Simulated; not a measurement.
# An O vacancy in perovskite CaTiO3, 39 atoms, charge +2, part 2 of 2

PAW. Earlier steps stand in the parts before.

## 4. The band

Contents of in.yaml:

```yaml
crystal:
  lattice:
    - [7.682614, 0.000000, 0.000000]
    - [0.000000, 7.682614, 0.000000]
    - [0.000000, 0.000000, 7.682614]
  atoms:
    - { symbol: Ca, position: [0.984013, 0.974161, 0.978033] }
    - { symbol: Ca, position: [0.998599, 0.980830, 0.483121] }
    - { symbol: Ca, position: [0.984644, 0.484079, 0.983898] }
    - { symbol: Ca, position: [0.987527, 0.496231, 0.472569] }
    - { symbol: Ca, position: [0.508432, 0.004969, 0.006776] }
    - { symbol: Ca, position: [0.512817, 0.994244, 0.510985] }
    - { symbol: Ca, position: [0.502692, 0.526801, 0.013548] }
    - { symbol: Ca, position: [0.513685, 0.526798, 0.521735] }
    - { symbol: Ti, position: [0.240131, 0.242095, 0.230370] }
    - { symbol: Ti, position: [0.244047, 0.238654, 0.769405] }
    - { symbol: Ti, position: [0.247773, 0.748930, 0.246952] }
    - { symbol: Ti, position: [0.245136, 0.742016, 0.744055] }
    - { symbol: Ti, position: [0.741888, 0.249404, 0.245467] }
    - { symbol: Ti, position: [0.753189, 0.248865, 0.737861] }
    - { symbol: Ti, position: [0.748389, 0.749868, 0.248405] }
    - { symbol: Ti, position: [0.749408, 0.746223, 0.749960] }
    - { symbol: O, position: [0.198035, 0.204846, 0.000151] }
    - { symbol: O, position: [0.290375, 0.781603, 0.005662] }
    - { symbol: O, position: [0.215708, 0.718951, 0.503982] }
    - { symbol: O, position: [0.785810, 0.217472, 0.000291] }
    - { symbol: O, position: [0.715853, 0.296731, 0.499980] }
    - { symbol: O, position: [0.718746, 0.791508, 0.002922] }
    - { symbol: O, position: [0.782651, 0.716855, 0.503400] }
    - { symbol: O, position: [0.010291, 0.233126, 0.307596] }
    - { symbol: O, position: [0.006071, 0.295045, 0.710307] }
    - { symbol: O, position: [0.004504, 0.792842, 0.226907] }
    - { symbol: O, position: [0.001857, 0.722418, 0.796954] }
    - { symbol: O, position: [0.496385, 0.280210, 0.213587] }
    - { symbol: O, position: [0.490892, 0.206311, 0.756690] }
    - { symbol: O, position: [0.503986, 0.719759, 0.283878] }
    - { symbol: O, position: [0.501828, 0.776193, 0.716733] }
    - { symbol: O, position: [0.287566, 0.013631, 0.303193] }
    - { symbol: O, position: [0.211438, 0.003872, 0.710730] }
    - { symbol: O, position: [0.222232, 0.497030, 0.232458] }
    - { symbol: O, position: [0.289293, 0.492161, 0.770247] }
    - { symbol: O, position: [0.723672, 0.006412, 0.288517] }
    - { symbol: O, position: [0.786531, 0.003071, 0.714691] }
    - { symbol: O, position: [0.786205, 0.505051, 0.213538] }
    - { symbol: O, position: [0.716359, 0.501707, 0.791105] }
  symmetry: { detect: false }
kpoints:
  mp_grid: { grid: [1, 1, 1], shift: [0.25, 0.25, 0.25] }
hamiltonian:
  xc: pbesol
total_charge: 2
scf:
  occupations: { method: fermi_dirac, width: 0.01 }
neb:
  images: 5
  f_tol: 0.06
  max_iterations: 90
  relax_end_points: true
  final_atoms:
    - { symbol: Ca, position: [0.984013, 0.974161, 0.978033] }
    - { symbol: Ca, position: [0.998599, 0.980830, 0.483121] }
    - { symbol: Ca, position: [0.984644, 0.484079, 0.983898] }
    - { symbol: Ca, position: [0.987527, 0.496231, 0.472569] }
    - { symbol: Ca, position: [0.508432, 0.004969, 0.006776] }
    - { symbol: Ca, position: [0.512817, 0.994244, 0.510985] }
    - { symbol: Ca, position: [0.502692, 0.526801, 0.013548] }
    - { symbol: Ca, position: [0.513685, 0.526798, 0.521735] }
    - { symbol: Ti, position: [0.240131, 0.242095, 0.230370] }
    - { symbol: Ti, position: [0.244047, 0.238654, 0.769405] }
    - { symbol: Ti, position: [0.247773, 0.748930, 0.246952] }
    - { symbol: Ti, position: [0.245136, 0.742016, 0.744055] }
    - { symbol: Ti, position: [0.741888, 0.249404, 0.245467] }
    - { symbol: Ti, position: [0.753189, 0.248865, 0.737861] }
    - { symbol: Ti, position: [0.748389, 0.749868, 0.248405] }
    - { symbol: Ti, position: [0.749408, 0.746223, 0.749960] }
    - { symbol: O, position: [0.198035, 0.204846, 0.000151] }
    - { symbol: O, position: [0.290375, 0.781603, 0.005662] }
    - { symbol: O, position: [0.215708, 0.718951, 0.503982] }
    - { symbol: O, position: [0.785810, 0.217472, 0.000291] }
    - { symbol: O, position: [0.715853, 0.296731, 0.499980] }
    - { symbol: O, position: [0.718746, 0.791508, 0.002922] }
    - { symbol: O, position: [0.782651, 0.716855, 0.503400] }
    - { symbol: O, position: [0.250000, 0.250000, 0.500000] }
    - { symbol: O, position: [0.006071, 0.295045, 0.710307] }
    - { symbol: O, position: [0.004504, 0.792842, 0.226907] }
    - { symbol: O, position: [0.001857, 0.722418, 0.796954] }
    - { symbol: O, position: [0.496385, 0.280210, 0.213587] }
    - { symbol: O, position: [0.490892, 0.206311, 0.756690] }
    - { symbol: O, position: [0.503986, 0.719759, 0.283878] }
    - { symbol: O, position: [0.501828, 0.776193, 0.716733] }
    - { symbol: O, position: [0.287566, 0.013631, 0.303193] }
    - { symbol: O, position: [0.211438, 0.003872, 0.710730] }
    - { symbol: O, position: [0.222232, 0.497030, 0.232458] }
    - { symbol: O, position: [0.289293, 0.492161, 0.770247] }
    - { symbol: O, position: [0.723672, 0.006412, 0.288517] }
    - { symbol: O, position: [0.786531, 0.003071, 0.714691] }
    - { symbol: O, position: [0.786205, 0.505051, 0.213538] }
    - { symbol: O, position: [0.716359, 0.501707, 0.791105] }
```

On the command line:

```bash
$ dft run in.yaml --threads 8 --pin off --max-ram 118750MiB --runs-dir r --events-out ev --progress --plain --backend cuda --devices 0, --max-vram 170GiB
```

Only the run's report was kept, not its log:

```tsv
item	value
plane waves	8829
k points	1
bands	195
electrons	312
SCF iterations of the last step	7
free energy (eV)	-47128.1363
E at zero smearing (eV)	-47128.1363
Fermi energy (eV)	9.997
largest force (eV/Å)	0.031 on atom 11
```

It took 20 s on 1 × NVIDIA GB200 with 8 threads of Arm Neoverse-V2, shared host; peak host memory 1.9 GiB.

The converged band, image by image:

```tsv
image	path (Å)	energy (eV)	O24: x	y	z (Å)
0	0.00	0.000	0.080	1.791	2.364
1	0.49	0.045	0.201	1.785	2.538
2	0.99	0.182	0.459	1.792	2.815
3	1.48	0.251	0.780	1.801	3.119
4	2.19	0.127	1.273	1.833	3.528
5	2.90	0.037	1.746	2.014	3.732
6	3.61	-0.034	2.119	2.168	3.787
```

At the highest image the nearest atoms to O24 are Ti9 at 1.77 Å, Ca4 at 2.27 Å, Ca2 at 2.28 Å, O32 at 2.69 Å, O34 at 2.70 Å.

The barrier read from these images is 0.25 eV, at the single k point (¼, ¼, ¼) in a cell of 39 atoms; the order of the top was left open.

## 5. HSE06 on the same atoms

Contents of in.yaml:

```yaml
crystal:
  lattice:
    - [7.682614, 0.000000, 0.000000]
    - [0.000000, 7.682614, 0.000000]
    - [0.000000, 0.000000, 7.682614]
  atoms:
    - { symbol: Ca, position: [0.981788, 0.978085, 0.970995] }
    - { symbol: Ca, position: [0.992640, 0.973527, 0.494639] }
    - { symbol: Ca, position: [0.991330, 0.490361, 0.988227] }
    - { symbol: Ca, position: [0.999284, 0.497321, 0.493509] }
    - { symbol: Ca, position: [0.502994, 0.991091, 0.991659] }
    - { symbol: Ca, position: [0.510648, 0.990062, 0.504587] }
    - { symbol: Ca, position: [0.493078, 0.528192, 0.007543] }
    - { symbol: Ca, position: [0.514118, 0.519082, 0.519783] }
    - { symbol: Ti, position: [0.256961, 0.246596, 0.237052] }
    - { symbol: Ti, position: [0.233103, 0.239562, 0.767940] }
    - { symbol: Ti, position: [0.247657, 0.752781, 0.240973] }
    - { symbol: Ti, position: [0.246673, 0.742654, 0.741355] }
    - { symbol: Ti, position: [0.729120, 0.254775, 0.254265] }
    - { symbol: Ti, position: [0.744942, 0.249171, 0.748176] }
    - { symbol: Ti, position: [0.752809, 0.744159, 0.249429] }
    - { symbol: Ti, position: [0.747859, 0.743687, 0.749316] }
    - { symbol: O, position: [0.193666, 0.216608, 0.003267] }
    - { symbol: O, position: [0.291518, 0.768130, 0.991368] }
    - { symbol: O, position: [0.221017, 0.732987, 0.493633] }
    - { symbol: O, position: [0.769995, 0.219578, 0.010698] }
    - { symbol: O, position: [0.732588, 0.292238, 0.505152] }
    - { symbol: O, position: [0.723087, 0.782597, 0.003935] }
    - { symbol: O, position: [0.783771, 0.718591, 0.503631] }
    - { symbol: O, position: [0.101550, 0.234444, 0.406017] }
    - { symbol: O, position: [0.993493, 0.298611, 0.740837] }
    - { symbol: O, position: [0.009518, 0.802548, 0.221634] }
    - { symbol: O, position: [0.000683, 0.717831, 0.785751] }
    - { symbol: O, position: [0.498299, 0.306921, 0.249093] }
    - { symbol: O, position: [0.486451, 0.205850, 0.755111] }
    - { symbol: O, position: [0.513495, 0.708352, 0.277461] }
    - { symbol: O, position: [0.500772, 0.780460, 0.715078] }
    - { symbol: O, position: [0.320281, 0.004676, 0.257435] }
    - { symbol: O, position: [0.204248, 0.002412, 0.719753] }
    - { symbol: O, position: [0.220681, 0.502017, 0.212409] }
    - { symbol: O, position: [0.285516, 0.491092, 0.747013] }
    - { symbol: O, position: [0.734256, 0.010903, 0.293571] }
    - { symbol: O, position: [0.783246, 0.001507, 0.724241] }
    - { symbol: O, position: [0.810653, 0.497755, 0.227849] }
    - { symbol: O, position: [0.704725, 0.502195, 0.788477] }
  symmetry: { detect: false }
kpoints:
  mp_grid: { grid: [1, 1, 1], shift: [0.25, 0.25, 0.25] }
hamiltonian:
  xc: hse06
total_charge: 2
scf:
  occupations: { method: fermi_dirac, width: 0.01 }
output:
  forces: true
  eigenvalues: true
  populations: true
  charged_corrections: { epsilon: 150 }
  eigenstates: { kpoints: [[0.25, 0.25, 0.25]], e_range: [-6.0, 6.0], localisation: true }
```

On the command line:

```bash
$ dft run in.yaml --threads 8 --pin off --max-ram 118750MiB --runs-dir r --events-out ev --progress --plain --backend cuda --devices 0, --max-vram 170GiB
```

From the report of the run (the log itself wasn't saved):

```tsv
item	value
plane waves	8829
k points	1
bands	195
electrons	312
SCF iterations	22
outer exchange loops	2
free energy (eV)	-47668.6773
E at zero smearing (eV)	-47668.6773
Fermi energy (eV)	9.912
largest force (eV/Å)	0.511 on atom 24
monopole term (eV)	0.071
```

Run time: 6.5 s. Hardware: 1 × NVIDIA GB200 with 8 threads of Arm Neoverse-V2, shared host; peak host memory 2.2 GiB.

Top filled level 7.637 eV, lowest empty level 12.183 eV: 4.55 eV apart at the single k point (¼, ¼, ¼). This point lies off Γ, so the spacing can exceed the gap by much.

The states next to the gap (eigenstates.tsv), from the top filled level:

```tsv
level (eV)	spin	filling	atoms sharing it	main element	its share	largest atom
-0.14	both	2.00	17.4	O	0.94	O18 (0.10)
-0.09	both	2.00	18.1	O	0.94	O18 (0.10)
-0.01	both	2.00	13.1	O	0.95	O36 (0.16)
0.00	both	2.00	13.4	O	0.95	O29 (0.15)
4.55	both	0.00	10.6	Ti	0.77	Ti10 (0.18)
4.66	both	0.00	12.1	Ti	0.75	Ti12 (0.15)
4.70	both	0.00	11.9	Ti	0.78	Ti15 (0.15)
4.72	both	0.00	9.8	Ti	0.76	Ti12 (0.18)
```

## 6. What came out

This closing draws on all 2 parts.

| level | time | top filled to lowest empty (eV) |
| --- | --- | --- |
| PBEsol, relaxation | 5.8 s (GPU) | 2.80 |
| HSE06 | 6.7 s (GPU) | 4.35 |
| HSE06, at the band's top | 6.5 s (GPU) | 4.55 |

```
                   quantity                              value
                 relaxation  12 recorded steps, 3.92 eV gained
              largest shift                       0.54 Å (O17)
barrier forwards, backwards                      0.25, 0.28 eV
                       jump                        O by 2.51 Å
            band iterations                                 13
    top less start by HSE06                            0.25 eV
```

**What this shows.** Relaxation gains 3.92 eV, with shifts up to 0.54 Å (O17). The PBEsol barrier is 0.25 eV forwards and 0.28 eV back, about 10 times kT at 300 K, without charge corrections. The cell's size and k points aren't converged for it. The program's check left the order of the top open. On the same two geometries HSE06 gives 0.25 eV. At the same k points, PBEsol gives a spacing 1.55 eV smaller than the 4.35 eV of HSE06. In a defect cell this spacing can involve defect levels, so it need not be the gap.
